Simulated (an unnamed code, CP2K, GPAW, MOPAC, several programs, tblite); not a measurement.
# MgCd3Te4: cheap methods against density-functional theory

Aim: run MgCd3Te4 through methods of unlike cost and see what each gets.

Method: no spin polarisation, static lattice; gaps from single points on the cell relaxed beforehand with r²SCAN, in MOPAC, tblite, CP2K, the unnamed code, GPAW (versions at each run).

## 1. The system as given

It takes space group P-43m (No. 215, cubic). The conventional cell has a = 6.534 Å, b = 6.534 Å, c = 6.534 Å, α = 90.00°, β = 90.00°, γ = 90.00°. Around Mg (site symmetry -43m) lie 4 Te at 2.80 Å. Around Te (site symmetry 3m) lie 1 Mg at 2.80 Å and 3 Cd at 2.84 Å. Cd (site symmetry -42m) has 4 Te at 2.84 Å in its first shell of neighbours.

As a file:

```cif
data_structure
_symmetry_space_group_name_H-M 'P 1'
_symmetry_Int_Tables_number 1
_cell_length_a 6.5344
_cell_length_b 6.5344
_cell_length_c 6.5344
_cell_angle_alpha 90.000
_cell_angle_beta 90.000
_cell_angle_gamma 90.000
_cell_volume 279.01
loop_
_atom_site_label
_atom_site_type_symbol
_atom_site_fract_x
_atom_site_fract_y
_atom_site_fract_z
_atom_site_occupancy
Mg1 Mg 0.00000 0.00000 0.00000 1
Te1 Te 0.24735 0.24735 0.24735 1
Cd1 Cd 0.50000 0.50000 0.00000 1
Te2 Te 0.75265 0.75265 0.24735 1
Cd2 Cd 0.50000 0.00000 0.50000 1
Te3 Te 0.75265 0.24735 0.75265 1
Cd3 Cd 0.00000 0.50000 0.50000 1
Te4 Te 0.24735 0.75265 0.75265 1
```

The structure type (ordered alloy on zincblende lattice) is imposed and need not be the compound's stable one.

**Question.** The methods are PM6, PM7, GFN1-xTB (tblite), GFN2-xTB (tblite), PBE/DZVP, PBE/SZV, coarse PBE, GLLB-SC, PBE, r2SCAN. What gap does r2SCAN give on this cell, and which other methods (full PBE left aside) come nearest to r2SCAN and farthest in gap, volume and bulk modulus?

| quantity | value |
| --- | --- |
| r2SCAN | gap 1.61 eV, 34.88 Å³/atom, B₀ 40 GPa |
| gap: nearest and farthest of the other methods | GFN2-xTB (tblite) (+0.35 eV), PM7 (+4.57 eV) |
| volume: nearest and farthest of the other methods | GFN1-xTB (tblite) (-0.2 %), PBE/SZV (+8.4 %) |
| bulk modulus: nearest and farthest of the other methods | GFN1-xTB (tblite) (-1 %), GFN2-xTB (tblite) (-18 %) |

**Reading.** For the gap, of the 7 methods compared (full PBE left aside), GFN2-xTB (tblite) comes nearest to r2SCAN and PM7 is farthest. For the volume, of the 4 methods compared (full PBE left aside), GFN1-xTB (tblite) comes nearest to r2SCAN and PBE/SZV is farthest. Among the 4 methods compared for the bulk modulus (full PBE left aside), GFN1-xTB (tblite) is nearest to r2SCAN and GFN2-xTB (tblite) farthest. A minimal basis or a coarse cutoff and mesh shifts results by its own error, so closeness to r2SCAN can be chance. Cluster runs see only the k-points that fold onto the zone centre, so their gaps can miss the band edges. GLLB-SC is compared with its derivative discontinuity added. PM6 ended in an unphysical state and is left out of the comparison. No volume is given for PM7, coarse PBE, which can hide a larger miss. CPU cost: r2SCAN (47 s). r2SCAN is a yardstick, not the truth: it usually gives gaps below the measured ones. Spin-orbit coupling is left out throughout.

Hardware for the timed runs behind this: 1 to 2 threads of Arm Neoverse V2. The hosts were shared, and the unnamed code was a development build.
